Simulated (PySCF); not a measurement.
# C₂H₆SeSi₂: core binding energies at several levels of theory, part 2 of 4

PySCF 2.14.0. Atoms count from 0.

### 5 Core holes by ΔSCF: PBE0, X2C

Job settings and geometry (Å):

```
{"job": {"kind": "xps", "xc": "PBE0"}, "charge": 0, "multiplicity": 1}
C      1.694174    -1.798642     0.472996
C      1.519119    -0.613419     0.257697
Si     1.176294     1.154068    -0.074022
Se    -0.663054     1.362313    -1.409935
Si    -1.978674    -0.015856    -0.141079
H      1.855037    -2.845516     0.659610
H      0.962686     1.843088     1.230571
H      2.310991     1.776055    -0.809901
H     -3.385526     0.301878    -0.520093
H     -1.692931    -1.451990    -0.421134
H     -1.759828     0.262472     1.309576
```

Method: delta-SCF UKS PBE0, pcX-2 on the ionised atom, pcseg-1 elsewhere, spin-free X2C.

Output:

```text
ground state, core basis on atom 0 (C), 152 functions
  cycle   1  E = -3082.54960214  |g| = 3.72e-01
  cycle   2  E = -3082.54825498  |g| = 3.66e-01
  cycle   3  E = -3082.58897087  |g| = 5.11e-02
  cycle   4  E = -3082.58911639  |g| = 4.72e-02
  cycle   5  E = -3082.58967805  |g| = 7.09e-03
  cycle   6  E = -3082.58969302  |g| = 1.84e-03
  cycle   7  E = -3082.58969557  |g| = 2.78e-04
  E(ground) = -3082.59155184 Eh
hole in C 1s of atom 0
  cycle   1  E = -3071.34583512  |g| = 1.51e+00
  cycle   2  E = -3068.26504458  |g| = 2.42e+00
  cycle   3  E = -3071.53718353  |g| = 7.19e-01
  cycle   4  E = -3071.86898912  |g| = 4.64e-01
  cycle   5  E = -3071.91763969  |g| = 1.12e-01
  cycle   6  E = -3071.92028176  |g| = 7.20e-02
  cycle   7  E = -3071.92245100  |g| = 1.49e-02
  cycle   8  E = -3071.92265076  |g| = 8.11e-03
  cycle   9  E = -3071.92273022  |g| = 4.24e-03
  cycle  10  E = -3071.92277510  |g| = 2.50e-03
  cycle  11  E = -3071.92280358  |g| = 8.67e-04
  cycle  12  E = -3071.92280819  |g| = 3.08e-04
  E(ion) = -3071.92472814 Eh   <S^2> = 0.8054   hole on atom = 1.000   binding energy = 290.259 eV
ground state, core basis on atom 1 (C), 152 functions
  cycle   1  E = -3082.59024776  |g| = 6.19e-02
  cycle   2  E = -3082.58964200  |g| = 5.38e-02
  cycle   3  E = -3082.58983261  |g| = 4.64e-02
  cycle   4  E = -3082.59039357  |g| = 1.10e-03
  cycle   5  E = -3082.59039223  |g| = 1.43e-04
  E(ground) = -3082.59249772 Eh
hole in C 1s of atom 1
  cycle   1  E = -3071.36140513  |g| = 1.52e+00
  cycle   2  E = -3069.13320246  |g| = 2.18e+00
  cycle   3  E = -3071.64706271  |g| = 6.02e-01
  cycle   4  E = -3071.88212667  |g| = 3.85e-01
  cycle   5  E = -3071.92492746  |g| = 1.13e-01
  cycle   6  E = -3071.92843427  |g| = 7.49e-02
  cycle   7  E = -3071.93108162  |g| = 1.42e-02
  cycle   8  E = -3071.93129485  |g| = 6.52e-03
  cycle   9  E = -3071.93137960  |g| = 4.09e-03
  cycle  10  E = -3071.93144901  |g| = 2.20e-03
  cycle  11  E = -3071.93147036  |g| = 4.96e-04
  cycle  12  E = -3071.93146966  |g| = 1.37e-04
  E(ion) = -3071.93353570 Eh   <S^2> = 0.8081   hole on atom = 1.000   binding energy = 290.045 eV
ground state, core basis on atom 2 (Si), 163 functions
  cycle   1  E = -3082.65343420  |g| = 2.09e-01
  cycle   2  E = -3082.65348319  |g| = 3.11e-02
  cycle   3  E = -3082.65347603  |g| = 2.57e-02
  cycle   4  E = -3082.65361491  |g| = 7.92e-03
  cycle   5  E = -3082.65362910  |g| = 2.21e-03
  cycle   6  E = -3082.65362950  |g| = 1.20e-04
  E(ground) = -3082.65554949 Eh
hole in Si 1s of atom 2
  cycle   1  E = -3013.75746794  |g| = 4.39e+00
  cycle   2  E = -3013.68855039  |g| = 2.12e+00
  cycle   3  E = -3013.97112873  |g| = 1.17e+00
  cycle   4  E = -3014.67186704  |g| = 5.68e-01
  cycle   5  E = -3014.82087901  |g| = 2.17e-01
  cycle   6  E = -3014.84655312  |g| = 3.38e-02
  cycle   7  E = -3014.84727740  |g| = 1.08e-02
  cycle   8  E = -3014.84735665  |g| = 2.83e-03
  cycle   9  E = -3014.84736287  |g| = 4.32e-04
  E(ion) = -3014.84928412 Eh   <S^2> = 0.7520   hole on atom = 1.000   binding energy = 1845.102 eV
hole in Si 2p of atom 2
  cycle   1  E = -3078.36981343  |g| = 1.23e+00
  cycle   2  E = -3078.04253995  |g| = 1.23e+00
  cycle   3  E = -3078.52818112  |g| = 5.57e-01
  cycle   4  E = -3078.69142702  |g| = 1.96e-01
  cycle   5  E = -3078.70779894  |g| = 7.47e-02
  cycle   6  E = -3078.71114674  |g| = 9.78e-03
  cycle   7  E = -3078.71121254  |g| = 2.63e-03
  cycle   8  E = -3078.71121860  |g| = 7.79e-04
  cycle   9  E = -3078.71121972  |g| = 2.70e-04
  E(ion) = -3078.71311304 Eh   <S^2> = 0.7539   hole on atom = 1.002   binding energy = 107.279 eV
  2p3/2 = 107.038 eV   2p1/2 = 107.656 eV
ground state, core basis on atom 4 (Si), 163 functions
  cycle   1  E = -3082.65102932  |g| = 2.08e-01
  cycle   2  E = -3082.65109017  |g| = 2.51e-02
  cycle   3  E = -3082.65109513  |g| = 1.80e-02
  cycle   4  E = -3082.65116476  |g| = 3.33e-03
  cycle   5  E = -3082.65116818  |g| = 8.03e-04
  cycle   6  E = -3082.65116969  |g| = 2.25e-04
  E(ground) = -3082.65364534 Eh
hole in Si 1s of atom 4
  cycle   1  E = -3013.76943892  |g| = 4.38e+00
  cycle   2  E = -3013.98322060  |g| = 1.99e+00
  cycle   3  E = -3014.50237528  |g| = 7.16e-01
  cycle   4  E = -3014.79652924  |g| = 2.92e-01
  cycle   5  E = -3014.85573206  |g| = 6.50e-02
  cycle   6  E = -3014.85685482  |g| = 5.03e-02
  cycle   7  E = -3014.85808991  |g| = 1.49e-02
  cycle   8  E = -3014.85822119  |g| = 2.26e-03
  cycle   9  E = -3014.85822631  |g| = 3.16e-04
  E(ion) = -3014.86069905 Eh   <S^2> = 0.7521   hole on atom = 1.000   binding energy = 1844.740 eV
hole in Si 2p of atom 4
  cycle   1  E = -3078.38012748  |g| = 1.22e+00
  cycle   2  E = -3078.27176799  |g| = 1.05e+00
  cycle   3  E = -3078.66397393  |g| = 2.68e-01
  cycle   4  E = -3078.71434974  |g| = 7.79e-02
  cycle   5  E = -3078.71799305  |g| = 3.19e-02
  cycle   6  E = -3078.71847579  |g| = 1.48e-02
  cycle   7  E = -3078.71859214  |g| = 2.75e-03
  cycle   8  E = -3078.71859837  |g| = 6.77e-04
  cycle   9  E = -3078.71859922  |g| = 2.19e-04
  E(ion) = -3078.72113137 Eh   <S^2> = 0.7544   hole on atom = 1.002   binding energy = 107.009 eV
  2p3/2 = 106.757 eV   2p1/2 = 107.375 eV
```

It took 55 s on 1 thread of Arm Neoverse V1, shared host; peak memory 0.64 GiB.

The holes in one table. −ε is the ground-state orbital energy:

```tsv
hole	stands for	environment	ΔSCF (eV; 2p as the shell's mean)	−ε (eV)	⟨S²⟩
C1s on C0	C0	terminal alkyne carbon	290.26	279.0	0.805
C1s on C1	C1	alkyne carbon	290.05	278.6	0.808
Si1s on Si2	Si2	silicon bonded to C, Se, 2 H	1845.10	1807.7	0.752
Si2p on Si2	Si2	silicon bonded to C, Se, 2 H	107.24	100.5	0.754
Si1s on Si4	Si4	silicon bonded to Se, 3 H	1844.74	1807.3	0.752
Si2p on Si4	Si4	silicon bonded to Se, 3 H	106.96	100.2	0.754
```

With the spin-orbit splitting: Si2 2p3/2 107.04, 2p1/2 107.66 eV; Si4 2p3/2 106.76, 2p1/2 107.37 eV. The table gives each 2p level as the mean over the whole 2p shell (two parts 2p3/2, one part 2p1/2), which differs a little from the single hole in the log.

### 6 Core holes by ΔSCF: PBE, X2C

Settings changed since step 5:

```diff
@@ -1,2 +1,2 @@
-{"job": {"kind": "xps", "xc": "PBE0"}, "charge": 0, "multiplicity": 1}
+{"job": {"kind": "xps", "xc": "PBE"}, "charge": 0, "multiplicity": 1}
 C      1.694174    -1.798642     0.472996
```

Level: delta-SCF UKS PBE, pcX-2 on the ionised atom, pcseg-1 elsewhere, spin-free X2C.

Output:

```text
ground state, core basis on atom 0 (C), 152 functions
  cycle   1  E = -3082.40059400  |g| = 4.58e-01
  cycle   2  E = -3082.33953209  |g| = 6.29e-01
  cycle   3  E = -3082.45707105  |g| = 1.20e-01
  cycle   4  E = -3082.45798681  |g| = 1.08e-01
  cycle   5  E = -3082.46103417  |g| = 1.42e-02
  cycle   6  E = -3082.46109944  |g| = 4.67e-03
  cycle   7  E = -3082.46110606  |g| = 1.01e-03
  cycle   8  E = -3082.46110939  |g| = 2.70e-04
  E(ground) = -3082.46375965 Eh
hole in C 1s of atom 0
  cycle   1  E = -3071.23356311  |g| = 1.52e+00
  cycle   2  E = -3066.53882510  |g| = 2.74e+00
  cycle   3  E = -3071.04804814  |g| = 1.02e+00
  cycle   4  E = -3071.43905757  |g| = 8.76e-01
  cycle   5  E = -3071.70371152  |g| = 4.20e-01
  cycle   6  E = -3071.80482006  |g| = 9.96e-02
  cycle   7  E = -3071.81069634  |g| = 4.58e-02
  cycle   8  E = -3071.81221963  |g| = 1.32e-02
  cycle   9  E = -3071.81236074  |g| = 2.34e-03
  cycle  10  E = -3071.81236708  |g| = 1.44e-03
  cycle  11  E = -3071.81236754  |g| = 6.49e-04
  cycle  12  E = -3071.81236874  |g| = 2.89e-04
  E(ion) = -3071.81508023 Eh   <S^2> = 0.7835   hole on atom = 1.000   binding energy = 289.765 eV
ground state, core basis on atom 1 (C), 152 functions
  cycle   1  E = -3082.46122184  |g| = 7.73e-02
  cycle   2  E = -3082.45880026  |g| = 1.00e-01
  cycle   3  E = -3082.45952633  |g| = 8.52e-02
  cycle   4  E = -3082.46142998  |g| = 7.71e-03
  cycle   5  E = -3082.46144918  |g| = 6.33e-04
  cycle   6  E = -3082.46145110  |g| = 3.65e-04
  E(ground) = -3082.46443228 Eh
hole in C 1s of atom 1
  cycle   1  E = -3071.24683839  |g| = 1.53e+00
  cycle   2  E = -3065.79958913  |g| = 2.85e+00
  cycle   3  E = -3070.98948658  |g| = 9.90e-01
  cycle   4  E = -3071.49732696  |g| = 8.25e-01
  cycle   5  E = -3071.75114683  |g| = 3.60e-01
  cycle   6  E = -3071.80726263  |g| = 1.28e-01
  cycle   7  E = -3071.81790798  |g| = 3.29e-02
  cycle   8  E = -3071.81870695  |g| = 1.43e-02
  cycle   9  E = -3071.81888993  |g| = 4.13e-03
  cycle  10  E = -3071.81890904  |g| = 1.61e-03
  cycle  11  E = -3071.81891083  |g| = 9.28e-04
  cycle  12  E = -3071.81891579  |g| = 3.57e-04
  E(ion) = -3071.82182780 Eh   <S^2> = 0.7827   hole on atom = 1.000   binding energy = 289.600 eV
ground state, core basis on atom 2 (Si), 163 functions
  cycle   1  E = -3082.52539536  |g| = 2.68e-01
  cycle   2  E = -3082.52530961  |g| = 4.92e-02
  cycle   3  E = -3082.52506133  |g| = 4.88e-02
  cycle   4  E = -3082.52560782  |g| = 1.33e-02
  cycle   5  E = -3082.52565145  |g| = 8.49e-03
  cycle   6  E = -3082.52566958  |g| = 6.93e-04
  cycle   7  E = -3082.52567040  |g| = 2.05e-04
  E(ground) = -3082.52838727 Eh
hole in Si 1s of atom 2
  cycle   1  E = -3013.66547644  |g| = 4.42e+00
  cycle   2  E = -3011.99309477  |g| = 2.90e+00
  cycle   3  E = -3011.70955220  |g| = 2.02e+00
  cycle   4  E = -3014.32883844  |g| = 8.68e-01
  cycle   5  E = -3014.44917188  |g| = 7.46e-01
  cycle   6  E = -3014.74440567  |g| = 1.56e-01
  cycle   7  E = -3014.76046486  |g| = 7.57e-02
  cycle   8  E = -3014.76443975  |g| = 2.13e-02
  cycle   9  E = -3014.76470868  |g| = 5.75e-03
  cycle  10  E = -3014.76472572  |g| = 2.13e-03
  cycle  11  E = -3014.76472984  |g| = 4.88e-04
  E(ion) = -3014.76744714 Eh   <S^2> = 0.7515   hole on atom = 1.000   binding energy = 1843.869 eV
hole in Si 2p of atom 2
  cycle   1  E = -3078.25335977  |g| = 1.24e+00
  cycle   2  E = -3076.94157320  |g| = 1.85e+00
  cycle   3  E = -3078.11221416  |g| = 8.84e-01
  cycle   4  E = -3078.49642980  |g| = 4.35e-01
  cycle   5  E = -3078.56866212  |g| = 2.13e-01
  cycle   6  E = -3078.59668536  |g| = 4.37e-02
  cycle   7  E = -3078.59797452  |g| = 1.60e-02
  cycle   8  E = -3078.59815974  |g| = 3.20e-03
  cycle   9  E = -3078.59816714  |g| = 8.54e-04
  cycle  10  E = -3078.59816762  |g| = 1.79e-04
  E(ion) = -3078.60084907 Eh   <S^2> = 0.7523   hole on atom = 1.002   binding energy = 106.874 eV
  2p3/2 = 106.623 eV   2p1/2 = 107.249 eV
ground state, core basis on atom 4 (Si), 163 functions
  cycle   1  E = -3082.52293005  |g| = 2.67e-01
  cycle   2  E = -3082.52288421  |g| = 4.47e-02
  cycle   3  E = -3082.52265333  |g| = 4.43e-02
  cycle   4  E = -3082.52312562  |g| = 1.12e-02
  cycle   5  E = -3082.52317710  |g| = 1.77e-03
  cycle   6  E = -3082.52317711  |g| = 8.72e-04
  cycle   7  E = -3082.52317893  |g| = 3.28e-04
  E(ground) = -3082.52661978 Eh
hole in Si 1s of atom 4
  cycle   1  E = -3013.67600417  |g| = 4.42e+00
  cycle   2  E = -3010.63966212  |g| = 3.22e+00
  cycle   3  E = -2999.79784932  |g| = 3.21e+00
  cycle   4  E = -3012.63247136  |g| = 1.32e+00
  cycle   5  E = -3009.25432574  |g| = 2.38e+00
  cycle   6  E = -3014.63224107  |g| = 4.30e-01
  cycle   7  E = -3014.60508440  |g| = 5.16e-01
  cycle   8  E = -3014.73762628  |g| = 2.46e-01
  cycle   9  E = -3014.76622335  |g| = 9.67e-02
  cycle  10  E = -3014.77319604  |g| = 2.96e-02
  cycle  11  E = -3014.77381197  |g| = 8.90e-03
  cycle  12  E = -3014.77386592  |g| = 2.43e-03
  cycle  13  E = -3014.77386979  |g| = 4.49e-04
  E(ion) = -3014.77730514 Eh   <S^2> = 0.7516   hole on atom = 1.000   binding energy = 1843.553 eV
hole in Si 2p of atom 4
  cycle   1  E = -3078.26215317  |g| = 1.23e+00
  cycle   2  E = -3076.87986674  |g| = 1.78e+00
  cycle   3  E = -3078.40415708  |g| = 4.87e-01
  cycle   4  E = -3078.57693299  |g| = 2.03e-01
  cycle   5  E = -3078.58954206  |g| = 1.60e-01
  cycle   6  E = -3078.60143444  |g| = 6.39e-02
  cycle   7  E = -3078.60371935  |g| = 1.22e-02
  cycle   8  E = -3078.60381198  |g| = 5.48e-03
  cycle   9  E = -3078.60383334  |g| = 1.12e-03
  cycle  10  E = -3078.60383397  |g| = 3.41e-04
  E(ion) = -3078.60734399 Eh   <S^2> = 0.7525   hole on atom = 1.002   binding energy = 106.649 eV
  2p3/2 = 106.384 eV   2p1/2 = 107.011 eV
```

Wall time 23 s (1 thread of Arm Neoverse V1, shared host); peak memory 0.64 GiB.

Binding energies by hole, beside the orbital energy of the ground state; the difference holds orbital relaxation and, for a density functional, its self-interaction error:

```tsv
hole	stands for	environment	ΔSCF (eV; 2p as the shell's mean)	−ε (eV)	⟨S²⟩
C1s on C0	C0	terminal alkyne carbon	289.77	269.6	0.783
C1s on C1	C1	alkyne carbon	289.60	269.3	0.783
Si1s on Si2	Si2	silicon bonded to C, Se, 2 H	1843.87	1784.5	0.752
Si2p on Si2	Si2	silicon bonded to C, Se, 2 H	106.83	95.0	0.752
Si1s on Si4	Si4	silicon bonded to Se, 3 H	1843.55	1784.1	0.752
Si2p on Si4	Si4	silicon bonded to Se, 3 H	106.59	94.6	0.753
```

With the spin-orbit splitting: Si2 2p3/2 106.62, 2p1/2 107.25 eV; Si4 2p3/2 106.38, 2p1/2 107.01 eV. The table gives each 2p level as the mean over the whole 2p shell (two parts 2p3/2, one part 2p1/2), which differs a little from the single hole in the log.

(Continued in part 3 of 4.)
